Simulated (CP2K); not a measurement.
# CH5AlClN (SMILES [NH2][AlH][CH2]Cl): GFN1-xTB

Aim: the vertical electron affinity of CH5AlClN at GFN1-xTB, from 2 runs. 

The calculation is run with CP2K 2026.2.

4 further runs of the same task are left out: 4 set aside as unsound or not needed.

## Step 1: The system as given

The species is CH5AlClN (9 atoms), meant as a singlet with charge 0. As SMILES, `[NH2][AlH][CH2]Cl`. The shape comes from GFN2-xTB, which is rough for such elements, and wasn't checked as a minimum. This is one conformer, not always the lowest.

Bond lengths: N1–Al2 1.776 Å, Al2–C3 2.025 Å, C3–Cl4 1.801 Å, N1–H5 1.012 Å, N1–H6 1.011 Å, Al2–H7 1.526 Å, C3–H8 1.093 Å, C3–H9 1.093 Å. Some angles: N1–Al2–C3 120.9°, Al2–C3–Cl4 87.3°, N1–Al2–H7 118.4°, C3–Al2–H7 120.7°, Al2–N1–H5 126.4°, Al2–N1–H6 126.3°, Al2–C3–H8 122.5°, Al2–C3–H9 122.3°, Cl4–C3–H8 106.6°, Cl4–C3–H9 106.6°.

## Step 2: Energy and gradient at GFN1-xTB

File qs.inp:

```
&GLOBAL
  PROJECT qs
  RUN_TYPE ENERGY_FORCE
  PRINT_LEVEL MEDIUM
&END

&FORCE_EVAL
  METHOD Quickstep
  &DFT
    &QS
      METHOD XTB
      EPS_DEFAULT 1.0E-10
      &XTB
        GFN_TYPE 1
        CHECK_ATOMIC_CHARGES F
      &END
    &END
    # no periodic images
    &POISSON
      PERIODIC NONE
      POISSON_SOLVER ANALYTIC
    &END
    &SCF
      SCF_GUESS ATOMIC
      EPS_SCF 1.0E-06
      MAX_SCF 100
      ADDED_MOS 2
      &DIAGONALIZATION
        ALGORITHM STANDARD
      &END
      &MIXING
        METHOD BROYDEN_MIXING
        ALPHA 0.2
        NBUFFER 8
      &END
    &END
    &PRINT
      &MOMENTS
        PERIODIC F
        REFERENCE COM
        MAX_MOMENT 1
      &END
      &MO ON
        ENERGIES T
        OCCUPATION_NUMBERS T
        NDIGITS 6
        &EACH
          QS_SCF 0
        &END
        ADD_LAST NUMERIC
      &END
      &HIRSHFELD OFF
      &END
    &END
  &END
  &SUBSYS
    # box in angstrom
    &CELL
      ABC 11.2 12.8 9.8
      PERIODIC NONE
    &END
    &COORD
      N      4.887150     8.182745     4.975180
      Al     5.676390     6.592855     4.907450
      C      4.580880     4.890135     4.864570
      Cl     6.139370     3.991345     4.777250
      H      4.651370     8.701245     5.811200
      H      4.734930     8.808655     4.195310
      H      7.201580     6.539835     4.883780
      H      4.050450     4.510975     5.742190
      H      3.998420     4.592315     3.988800
    &END
  &END
  # extra output
  &PRINT
    &FORCES ON
    &END
  &END
&END
```

The run is started by

```console
$ OMP_NUM_THREADS=1 cp2k.psmp qs.inp > qs.out
```

Output:

```text
CP2K| version string:                                       CP2K version 2026.2
[...]
 GLOBAL| Method name                                                        CP2K
[...]
 GLOBAL| Run type                                                   ENERGY_FORCE
[...]
                             - Atoms:                                          9
[...]
                             - Spherical basis functions:                     36
[...]
 Number of electrons:                                                         24
[...]
     1 NoMix/Diag. 0.20E+00    0.0     0.53922288       -13.4709163413 -1.35E+01
[...]
    30 Broy./Diag. 0.20E+00    0.0     0.00000055       -13.5329611076  2.44E-07
  *** SCF run converged in    30 steps ***
[...]
 TB_DIPOLE| Moment [Debye]         -0.81279934       0.73962234       0.06146019
 TB_DIPOLE| Derivative [a.u.]       0.00000000       0.00000000       0.00000000
[...]
 ENERGY| Total FORCE_EVAL ( QS ) energy [hartree]            -13.532961428183402
 FORCES| Atomic forces [hartree/bohr]
 FORCES|   Atom     x               y               z               |f|
 FORCES|      1 -1.14381763E-02  1.66934454E-02  7.16643923E-04   2.02488660E-02
 FORCES|      2 -9.45936776E-04 -1.32449342E-02 -9.51629026E-05   1.32790111E-02
 FORCES|      3  4.84552320E-03  1.07613207E-02  7.74844912E-04   1.18273202E-02
 FORCES|      4  5.87234536E-03 -2.05873720E-02 -1.25837230E-03   2.14454617E-02
 FORCES|      5 -1.00335453E-04 -2.15431821E-04  3.70117077E-04   4.39846249E-04
 FORCES|      6  6.38005323E-04  1.95749022E-04 -4.43981814E-04   8.01553694E-04
 FORCES|      7  1.38560384E-03  1.56353809E-03 -1.39177632E-04   2.09378121E-03
 FORCES|      8 -1.24087757E-04  2.40927437E-03 -1.85115265E-04   2.41955955E-03
 FORCES|      9 -1.32941407E-04  2.42441049E-03  2.60204005E-04   2.44195532E-03
 FORCES| Sum     4.93311988E-18 -2.16406754E-16  6.99852502E-17
 FORCES| Total atomic force                                       2.27495393E-16
[...]
```

Wall time 0.95 s (1 thread of Intel Xeon 6975P-C (Granite Rapids), shared host); peak memory 0.19 GiB.

## Step 3: The doublet anion at the same level

File mol.inp:

```
&GLOBAL
    PROJECT_NAME mol
    RUN_TYPE ENERGY_FORCE
    PRINT_LEVEL MEDIUM
&END GLOBAL

&FORCE_EVAL
    METHOD QUICKSTEP
    &DFT
        CHARGE -1
        MULTIPLICITY 2
        UKS T
        &QS
            METHOD XTB
            EPS_DEFAULT 1.0E-10
            &XTB
                GFN_TYPE 1
                CHECK_ATOMIC_CHARGES F
            &END XTB
        &END QS
        &POISSON
            PERIODIC NONE
            POISSON_SOLVER ANALYTIC
        &END POISSON
        &SCF
            SCF_GUESS ATOMIC
            EPS_SCF 1.0E-06
            MAX_SCF 30
            &OT ON
                MINIMIZER DIIS
                PRECONDITIONER FULL_ALL
            &END OT
            &OUTER_SCF
                EPS_SCF 1.0E-06
                MAX_SCF 10
            &END OUTER_SCF
        &END SCF
        &PRINT
            &MOMENTS
                PERIODIC F
                REFERENCE COM
                MAX_MOMENT 1
            &END MOMENTS
            &MO_CUBES
                NLUMO 5
                NHOMO -1
                WRITE_CUBE F
            &END MO_CUBES
            &HIRSHFELD OFF
            &END HIRSHFELD
        &END PRINT
    &END DFT
    &SUBSYS
        &CELL
            ABC [angstrom] 11.2 12.8 9.8
            PERIODIC NONE
        &END CELL
        &COORD
            N      4.887150     8.182745     4.975180
            Al     5.676390     6.592855     4.907450
            C      4.580880     4.890135     4.864570
            Cl     6.139370     3.991345     4.777250
            H      4.651370     8.701245     5.811200
            H      4.734930     8.808655     4.195310
            H      7.201580     6.539835     4.883780
            H      4.050450     4.510975     5.742190
            H      3.998420     4.592315     3.988800
        &END COORD
    &END SUBSYS
    &PRINT
        &FORCES ON
        &END FORCES
    &END PRINT
&END FORCE_EVAL
```

The run is started by

```console
$ OMP_NUM_THREADS=1 cp2k.psmp -i mol.inp -o mol.out
```

Output:

```text
CP2K| version string:                                       CP2K version 2026.2
[...]
 GLOBAL| Method name                                                        CP2K
[...]
 GLOBAL| Run type                                                   ENERGY_FORCE
[...]
                             - Atoms:                                          9
[...]
                             - Spherical basis functions:                     36
[...]
 Number of electrons:                                                         13
[...]
     1 OT DIIS     0.15E+00    0.0     0.02277707       -13.5831058009 -1.36E+01
[...]
    14 OT DIIS     0.15E+00    0.0     0.00000050       -13.6444044821 -2.62E-10
  *** SCF run converged in    14 steps ***
[...]
 TB_DIPOLE| Moment [Debye]         -0.68906232      -1.75839612      -0.06721054
 TB_DIPOLE| Derivative [a.u.]       0.00000000       0.00000000       0.00000000
[...]
 ENERGY| Total FORCE_EVAL ( QS ) energy [hartree]            -13.644404482213474
 FORCES| Atomic forces [hartree/bohr]
 FORCES|   Atom     x               y               z               |f|
 FORCES|      1 -3.28208412E-02  6.82471926E-02  3.07891253E-03   7.57915999E-02
 FORCES|      2 -3.44950913E-03 -1.30765792E-02 -5.01975747E-04   1.35332190E-02
 FORCES|      3 -3.42369760E-02 -3.33406238E-02 -1.94090431E-04   4.77891765E-02
 FORCES|      4  9.95157693E-03 -2.71131648E-02 -1.60228011E-03   2.89261973E-02
 FORCES|      5 -7.32046018E-04  1.41936041E-03  2.03184959E-03   2.58435448E-03
 FORCES|      6 -1.79934651E-04  1.92607180E-03 -1.99173869E-03   2.77653598E-03
 FORCES|      7  6.67256203E-02  6.87376614E-03 -6.83006492E-04   6.70822150E-02
 FORCES|      8 -2.55485028E-03 -2.59273491E-03  3.16258734E-03   4.82198020E-03
 FORCES|      9 -2.70304002E-03 -2.34328812E-03 -3.30025799E-03   4.86714777E-03
 FORCES| Sum    -7.19910243E-17 -4.77048956E-18 -2.04263689E-16
 FORCES| Total atomic force                                       2.16631299E-16
[...]
```

Wall time 1.1 s (1 thread of Intel Xeon 6975P-C (Granite Rapids), shared host); peak memory 0.2 GiB.

## Step 4: Summary of results

Level: GFN1-xTB.

| quantity | value |
| --- | --- |
| singlet CH5AlClN: total energy | -13.53296 Eh |
| singlet CH5AlClN: dipole moment (from atomic charges alone) | 1.10 D |
| singlet CH5AlClN: HOMO energy | -10.28 eV |
| singlet CH5AlClN: LUMO energy | -5.97 eV |
| singlet CH5AlClN: HOMO–LUMO gap | 4.31 eV |
| singlet CH5AlClN: dispersion energy | -6.82 kJ/mol |
| singlet CH5AlClN: largest force on an atom | 1.103 eV/Å |
| doublet anion: total energy | -13.64440 Eh |
| doublet anion: HOMO energy (highest over α and β) | -0.19 eV |
| doublet anion: dispersion energy | -6.82 kJ/mol |
| doublet anion: largest force on an atom | 3.897 eV/Å |
| vertical electron affinity (to the doublet anion) | 3.033 eV |

**Reading.** At fixed nuclei the extra electron is bound by 3.03 eV (70 kcal/mol). The largest force (singlet CH5AlClN) is 1.10 eV/Å: the shape isn't a stationary point for this species at this level. A minimal valence basis can't be trusted even for the sign of an electron affinity. No empirical shift is applied, and without it xTB methods put this difference several eV too high. The dipole (singlet CH5AlClN) comes from point charges on the atoms alone, without atomic dipoles, so it is partial.
